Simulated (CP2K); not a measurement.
# CH3BrSi (SMILES C[Si]Br): IPEA1-xTB

Aim: the vertical ionisation energy of CH3BrSi at IPEA1-xTB, from 2 runs. 

Program for the calculation: CP2K 2026.2.

1 further run of the same task is left out (set aside as unsound or not needed).

### Step 1. Starting point

CH3BrSi: 6 atoms, total charge 0, spin state singlet. SMILES: `C[Si]Br`. The coordinates come from a PBE0-D4/def2-TZVP relaxation.

Bond lengths: C1–Si2 1.888 Å, Si2–Br3 2.264 Å, C1–H4 1.096 Å, C1–H5 1.093 Å, C1–H6 1.095 Å. Angles: C1–Si2–Br3 98.3°, Si2–C1–H4 110.1°, Si2–C1–H5 111.1°, Si2–C1–H6 110.6°, H4–C1–H5 108.9°, H4–C1–H6 106.7°, H5–C1–H6 109.2°.

### Step 2. The energy at IPEA1-xTB

File molecule.pdb:

```
HETATM    1 C    MOL A   1      -0.434   0.379  -0.207  1.00  0.00           C
HETATM    2 Si   MOL A   1       0.013  -0.760   1.231  1.00  0.00          SI
HETATM    3 Br   MOL A   1       1.998  -1.515   0.447  1.00  0.00          BR
HETATM    4 H    MOL A   1       0.332   1.154  -0.326  1.00  0.00           H
HETATM    5 H    MOL A   1      -1.402   0.859  -0.043  1.00  0.00           H
HETATM    6 H    MOL A   1      -0.465  -0.181  -1.148  1.00  0.00           H
END
```

File gas.inp:

```
&GLOBAL
    PROJECT_NAME gas
    RUN_TYPE ENERGY
    PRINT_LEVEL MEDIUM
&END GLOBAL
&FORCE_EVAL
    METHOD Quickstep
    &DFT
        &QS
            METHOD XTB
            EPS_DEFAULT 1.0E-10
            &XTB
                GFN_TYPE TBLITE
                &TBLITE
                    METHOD IPEA1
                &END TBLITE
                CHECK_ATOMIC_CHARGES F
            &END XTB
        &END QS
        &POISSON
            PERIODIC NONE
            POISSON_SOLVER ANALYTIC
        &END POISSON
        ! self-consistent field
        &SCF
            SCF_GUESS ATOMIC
            EPS_SCF 1.0E-06
            MAX_SCF 150
            ADDED_MOS 2
            &DIAGONALIZATION
                ALGORITHM STANDARD
            &END DIAGONALIZATION
            &MIXING
                METHOD DIRECT_P_MIXING
                ALPHA 0.4
            &END MIXING
            &SMEAR ON
                METHOD FERMI_DIRAC
                ELECTRONIC_TEMPERATURE [K] 300
            &END SMEAR
        &END SCF
        &PRINT
            &MOMENTS
                PERIODIC F
                REFERENCE COM
                MAX_MOMENT 1
            &END MOMENTS
            &MO ON
                ENERGIES T
                OCCUPATION_NUMBERS T
                NDIGITS 6
                &EACH
                    QS_SCF 0
                &END EACH
                ADD_LAST NUMERIC
            &END MO
            &HIRSHFELD OFF
            &END HIRSHFELD
        &END PRINT
    &END DFT
    &SUBSYS
        &CELL
            ABC 13.4 12.7 12.4
            PERIODIC NONE
        &END CELL
        &TOPOLOGY
            COORD_FILE_NAME molecule.pdb
            COORD_FILE_FORMAT PDB
            CONN_FILE_FORMAT OFF
            &CENTER_COORDINATES
            &END CENTER_COORDINATES
        &END TOPOLOGY
    &END SUBSYS
&END FORCE_EVAL
```

The run is started by

```sh
OMP_NUM_THREADS=1 cp2k.psmp -i gas.inp -o gas.out
```

What it wrote:

```text
CP2K| version string:                                       CP2K version 2026.2
[...]
 GLOBAL| Method name                                                        CP2K
[...]
 GLOBAL| Run type                                                         ENERGY
[...]
                             - Atoms:                                          6
[...]
                             - Spherical basis functions:                     29
[...]
 Number of electrons:                                                         18
[...]
  *** SCF run converged in    14 steps ***
[...]
  Fermi energy:                                                -0.29803472086301
[...]
 TB_DIPOLE| Moment [Debye]         -0.47596693      -0.30312799       0.99578254
 TB_DIPOLE| Derivative [a.u.]       0.00000000       0.00000000       0.00000000
[...]
 ENERGY| Total FORCE_EVAL ( QS ) energy [hartree]             -9.862352575951469
[...]
```

Run time: 0.28 s. Hardware: 1 thread of Arm Neoverse V1, shared host.

### Step 3. The doublet cation at the same level

molecule.pdb is that of step 2.

File qs.inp:

```
&GLOBAL
   PROJECT qs
   RUN_TYPE ENERGY
   PRINT_LEVEL MEDIUM
&END GLOBAL
&FORCE_EVAL
   METHOD QUICKSTEP
   &DFT
      CHARGE 1
      MULTIPLICITY 2
      LSD T
      &QS
         METHOD XTB
         EPS_DEFAULT 1.0E-10
         &XTB
            GFN_TYPE TBLITE
            &TBLITE
               METHOD IPEA1
            &END TBLITE
            CHECK_ATOMIC_CHARGES F
         &END XTB
      &END QS
      &POISSON
         PERIODIC NONE
         POISSON_SOLVER ANALYTIC
      &END POISSON
      &SCF
         SCF_GUESS ATOMIC
         EPS_SCF 1.0E-06
         MAX_SCF 150
         ADDED_MOS 4
         &DIAGONALIZATION
            ALGORITHM STANDARD
         &END DIAGONALIZATION
         &MIXING
            METHOD DIRECT_P_MIXING
            ALPHA 0.4
         &END MIXING
         &SMEAR ON
            METHOD FERMI_DIRAC
            ELECTRONIC_TEMPERATURE [K] 300
         &END SMEAR
      &END SCF
      # extra output
      &PRINT
         &MOMENTS
            PERIODIC F
            REFERENCE COM
            MAX_MOMENT 1
         &END MOMENTS
         &MO ON
            ENERGIES T
            OCCUPATION_NUMBERS T
            NDIGITS 6
            &EACH
               QS_SCF 0
            &END EACH
            ADD_LAST NUMERIC
         &END MO
         &HIRSHFELD OFF
         &END HIRSHFELD
      &END PRINT
   &END DFT
   # structure
   &SUBSYS
      # box in angstrom
      &CELL
         ABC 13.4 12.7 12.4
         PERIODIC NONE
      &END CELL
      &TOPOLOGY
         COORD_FILE_NAME molecule.pdb
         COORD_FILE_FORMAT PDB
         CONN_FILE_FORMAT OFF
         &CENTER_COORDINATES
         &END CENTER_COORDINATES
      &END TOPOLOGY
   &END SUBSYS
&END FORCE_EVAL
```

The run is started by

```sh
OMP_NUM_THREADS=1 cp2k.psmp qs.inp > qs.out
```

What it wrote:

```text
CP2K| version string:                                       CP2K version 2026.2
[...]
 GLOBAL| Method name                                                        CP2K
[...]
 GLOBAL| Run type                                                         ENERGY
[...]
                             - Atoms:                                          6
[...]
                             - Spherical basis functions:                     29
[...]
 Number of electrons:                                                          9
[...]
  *** SCF run converged in    23 steps ***
[...]
  Fermi energy:                                                -0.56491191122160
[...]
 TB_DIPOLE| Moment [Debye]         -5.92291337       3.39803623       0.44377879
 TB_DIPOLE| Derivative [a.u.]       0.00000000       0.00000000       0.00000000
[...]
 ENERGY| Total FORCE_EVAL ( QS ) energy [hartree]             -9.405552178401788
[...]
```

Wall time 0.3 s (1 thread of Arm Neoverse V1, shared host).

### Step 4. What came out

At IPEA1-xTB:

```
                                                  quantity        value
                             singlet CH3BrSi: total energy  -9.86235 Eh
singlet CH3BrSi: dipole moment (from atomic charges alone)       1.14 D
                              singlet CH3BrSi: HOMO energy     -9.80 eV
                              singlet CH3BrSi: LUMO energy     -7.21 eV
                            singlet CH3BrSi: HOMO–LUMO gap      2.59 eV
                              doublet cation: total energy  -9.40555 Eh
        doublet cation: HOMO energy (highest over α and β)    -15.57 eV
         doublet cation: LUMO energy (lowest over α and β)    -15.18 eV
        vertical ionisation energy (to the doublet cation)    12.430 eV
```

**Reading.** Removing an electron at fixed nuclei costs 12.43 eV (287 kcal/mol). xTB total energies overstate such differences by several eV unless an empirical shift is taken off; none is applied here. The dipole (singlet CH3BrSi) comes from point charges on the atoms alone, without atomic dipoles, so it is partial.
